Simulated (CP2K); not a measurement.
**Two attempts at GaH3Br− ([GaBrH3]-)**

Wanted: energy and gradient of GaH3Br− ([GaBrH3]-), PM3.

The results are computed with CP2K 2026.2.

6 further runs of the same task are left out: 2 that didn't finish, 4 set aside as unsound or not needed.

### 1 Starting point

GaH3Br− has 5 atoms, charge -1, and is taken as a singlet. SMILES: `[H][Ga-]([H])([H])[Br]`. The shape comes from GFN2-xTB, which is rough for such elements, and wasn't checked as a minimum.

Bond lengths: Ga1–Br2 2.291 Å, Ga1–H3 1.593 Å, Ga1–H4 1.594 Å, Ga1–H5 1.594 Å. Angles: Br2–Ga1–H3 109.0°, Br2–Ga1–H4 108.9°, Br2–Ga1–H5 109.0°, H3–Ga1–H4 109.9°, H3–Ga1–H5 110.0°, H4–Ga1–H5 110.0°.

### 2 Try one

molecule.inp reads:

```
&GLOBAL
    PROJECT molecule
    RUN_TYPE ENERGY_FORCE
    PRINT_LEVEL MEDIUM
&END GLOBAL
&FORCE_EVAL
    METHOD QS
    &DFT
        CHARGE -1
        &QS
            METHOD PM3
            EPS_DEFAULT 1.0E-10
            &SE
                &COULOMB
                    CUTOFF [angstrom] 50
                    RC_RANGE [angstrom] 0
                &END COULOMB
                &EXCHANGE
                    CUTOFF [angstrom] 50
                    RC_RANGE [angstrom] 0
                &END EXCHANGE
            &END SE
        &END QS
        &POISSON
            PERIODIC NONE
            POISSON_SOLVER ANALYTIC
        &END POISSON
        &SCF
            SCF_GUESS ATOMIC
            EPS_SCF 1.0E-07
            MAX_SCF 25
            &OT
                MINIMIZER DIIS
                PRECONDITIONER FULL_SINGLE_INVERSE
            &END OT
            &OUTER_SCF
                EPS_SCF 1.0E-07
                MAX_SCF 2
            &END OUTER_SCF
        &END SCF
        &PRINT
            &MOMENTS
                PERIODIC F
                REFERENCE COM
                MAX_MOMENT 1
            &END MOMENTS
            &MO_CUBES
                NLUMO 3
                NHOMO -1
                WRITE_CUBE F
            &END MO_CUBES
            &HIRSHFELD OFF
            &END HIRSHFELD
        &END PRINT
    &END DFT
    &SUBSYS
        &CELL
            ABC 20.3 20.9 21.3
            PERIODIC NONE
        &END CELL
        &COORD
            Ga    -0.001890     0.001757    -0.277998
            Br     0.023640    -0.036925     4.050515
            H      2.839295     0.020976    -1.274110
            H     -1.437666     2.473746    -1.225072
            H     -1.423380    -2.459554    -1.273335
        &END COORD
        &TOPOLOGY
            &CENTER_COORDINATES
            &END CENTER_COORDINATES
        &END TOPOLOGY
    &END SUBSYS
    &PRINT
        &FORCES ON
        &END FORCES
    &END PRINT
&END FORCE_EVAL
```

Command:

```
OMP_NUM_THREADS=1 cp2k.psmp molecule.inp > molecule.out
```

What it wrote:

```text
CP2K| version string:                                       CP2K version 2026.2
[...]
 GLOBAL| Method name                                                        CP2K
[...]
 GLOBAL| Run type                                                   ENERGY_FORCE
[...]
 GENERATE| WARNING:: No connections detected for Hydrogen - Atom Nr:         3 !
 GENERATE| WARNING:: No connections detected for Hydrogen - Atom Nr:         4 !
 GENERATE| WARNING:: No connections detected for Hydrogen - Atom Nr:         5 !
 GENERATE|  Preliminary Number of Bonds generated:                             0
 GENERATE|  Achieved consistency in connectivity generation.
[...]
                             - Atoms:                                          5
[...]
                             - Spherical basis functions:                     11
[...]
 Number of electrons:                                                         14
[...]
     1 OT DIIS     0.80E-01    0.0     0.32759480       -15.8056491221 -1.58E+01
[...]
    18 OT DIIS     0.80E-01    0.0     0.00000009       -16.5549677206 -9.17E-13
  *** SCF run converged in    18 steps ***
  Core-core repulsion energy [eV]:                            164.58899627597603
  Core Hamiltonian energy [eV]:                              -791.77784775971077
  Two-electron integral energy [eV]:                          353.41054021192167
  Electronic energy [eV]:                                    -615.07257765375005
  Total energy [eV]:                                         -450.48358137777393
  Atomic reference energy [eV]:                               459.86152238826702
  Heat of formation [kcal/mol]:                               216.26047437148057
[...]
 SE_DIPOLE| Moment [Debye]          0.03047607      -0.04282955       4.92611808
 SE_DIPOLE| Derivative [a.u.]       0.00000000       0.00000000       0.00000000
 *** WARNING in qs_scf_post_se.F:140 :: Printing of MO cube files not ***
 *** implemented for Semi-Empirical method.                           ***
 ENERGY| Total FORCE_EVAL ( QS ) energy [hartree]            -16.554967720586525
 FORCES| Atomic forces [hartree/bohr]
 FORCES|   Atom     x               y               z               |f|
 FORCES|      1 -1.04421889E-04  2.66922234E-04 -2.37575290E-02   2.37592579E-02
 FORCES|      2 -8.38526850E-05  1.23312430E-04 -1.41398196E-02   1.41406060E-02
 FORCES|      3 -2.70795982E-02 -2.20438143E-04  1.27946748E-02   2.99509088E-02
 FORCES|      4  1.37002241E-02 -2.36028778E-02  1.23195070E-02   2.99426491E-02
 FORCES|      5  1.35676487E-02  2.34330813E-02  1.27831669E-02   2.99432755E-02
 FORCES| Sum     2.42861287E-17 -1.04083409E-17  1.38777878E-17
 FORCES| Total atomic force                                       2.98453112E-17
[...]
```

Run time: 1.2 s. Hardware: 1 thread of Intel Xeon 6975P-C (Granite Rapids), shared host; peak memory 0.19 GiB.

### 3 Reading the log

The run finished; that doesn't make the result usable.

The cause is that numbers in bohr are read as ångström, which stretches the molecule by 1.89. As the program read them, the closest atoms are 3.01 Å apart, against 1.59 Å in the sound input.

### 4 The mended input

molecule.xyz reads:

```xyz
5

Ga    -0.001000     0.000930    -0.147110
Br     0.012510    -0.019540     2.143440
H      1.502490     0.011100    -0.674230
H     -0.760780     1.309050    -0.648280
H     -0.753220    -1.301540    -0.673820
```

mol.inp reads:

```
&GLOBAL
    PROJECT_NAME mol
    RUN_TYPE ENERGY_FORCE
    PRINT_LEVEL MEDIUM
&END GLOBAL
&FORCE_EVAL
    METHOD QUICKSTEP
    &DFT
        CHARGE -1
        &QS
            METHOD PM3
            EPS_DEFAULT 1.0E-10
            &SE
                &COULOMB
                    CUTOFF [angstrom] 50
                    RC_RANGE [angstrom] 0
                &END COULOMB
                &EXCHANGE
                    CUTOFF [angstrom] 50
                    RC_RANGE [angstrom] 0
                &END EXCHANGE
            &END SE
        &END QS
        ! isolated system
        &POISSON
            PERIODIC NONE
            POISSON_SOLVER ANALYTIC
        &END POISSON
        &SCF
            SCF_GUESS ATOMIC
            EPS_SCF 1.0E-07
            MAX_SCF 25
            &OT
                MINIMIZER BROYDEN
                PRECONDITIONER FULL_SINGLE_INVERSE
            &END OT
            &OUTER_SCF
                EPS_SCF 1.0E-07
                MAX_SCF 2
            &END OUTER_SCF
        &END SCF
        &PRINT
            &MOMENTS
                PERIODIC F
                REFERENCE COM
                MAX_MOMENT 1
            &END MOMENTS
            &MO_CUBES
                NLUMO 3
                NHOMO -1
                WRITE_CUBE F
            &END MO_CUBES
            &HIRSHFELD OFF
            &END HIRSHFELD
        &END PRINT
    &END DFT
    ! atoms, cell and kinds
    &SUBSYS
        ! vacuum box
        &CELL
            ABC 18.3 18.6 18.8
            PERIODIC NONE
        &END CELL
        &TOPOLOGY
            COORD_FILE_NAME molecule.xyz
            COORD_FILE_FORMAT XYZ
            &CENTER_COORDINATES
            &END CENTER_COORDINATES
        &END TOPOLOGY
    &END SUBSYS
    ! extra output
    &PRINT
        &FORCES ON
        &END FORCES
    &END PRINT
&END FORCE_EVAL
```

Command:

```
OMP_NUM_THREADS=1 cp2k.psmp -i mol.inp > mol.out 2>&1
```

What it wrote:

```text
CP2K| version string:                                       CP2K version 2026.2
[...]
 GLOBAL| Method name                                                        CP2K
[...]
 GLOBAL| Run type                                                   ENERGY_FORCE
[...]
                             - Atoms:                                          5
[...]
                             - Spherical basis functions:                     11
[...]
 Number of electrons:                                                         14
[...]
     1 OT BROY     0.80E-01    0.0     0.28489692       -15.9569833813 -1.60E+01
[...]
    10 OT BROY     0.80E-01    0.0     0.00000010       -17.0219881190 -9.41E-13
  *** SCF run converged in    10 steps ***
  Core-core repulsion energy [eV]:                            285.83839471591176
  Core Hamiltonian energy [eV]:                              -771.62571242201716
  Two-electron integral energy [eV]:                           45.19092999501533
  Electronic energy [eV]:                                    -749.03024742450953
  Total energy [eV]:                                         -463.19185270859771
  Atomic reference energy [eV]:                               459.86152238826702
  Heat of formation [kcal/mol]:                               -76.79924773279974
[...]
 SE_DIPOLE| Moment [Debye]          0.00008436      -0.00361638       0.20183456
 SE_DIPOLE| Derivative [a.u.]       0.00000000       0.00000000       0.00000000
 *** WARNING in qs_scf_post_se.F:140 :: Printing of MO cube files not ***
 *** implemented for Semi-Empirical method.                           ***
 ENERGY| Total FORCE_EVAL ( QS ) energy [hartree]            -17.021988119027938
 FORCES| Atomic forces [hartree/bohr]
 FORCES|   Atom     x               y               z               |f|
 FORCES|      1 -2.46363329E-04  2.12778967E-04 -2.13912557E-02   2.13937325E-02
 FORCES|      2  9.16762725E-05 -1.57657539E-04  1.58778515E-02   1.58788988E-02
 FORCES|      3 -5.86070662E-04 -2.89498803E-05  1.81083160E-03   1.90353040E-03
 FORCES|      4  3.64537948E-04 -6.58174117E-04  1.83108143E-03   1.97963135E-03
 FORCES|      5  3.76219771E-04  6.32002569E-04  1.87149121E-03   2.01083264E-03
 FORCES| Sum     4.16333634E-17  2.42861287E-17 -8.32667268E-17
 FORCES| Total atomic force                                       9.62107104E-17
[...]
```

Wall time 1.1 s (1 thread of Intel Xeon 6975P-C (Granite Rapids), shared host); peak memory 0.19 GiB.

### 5 Outcome

At PM3:

| quantity | value |
| --- | --- |
| total energy | -17.02199 Eh |
| heat of formation at this unrelaxed shape | -76.8 kcal/mol |
| largest force on an atom | 1.100 eV/Å |

**Reading.** The first attempt's energy was +12.708 eV off this one. The largest force is 1.10 eV/Å: the shape isn't a stationary point for this species at this level.
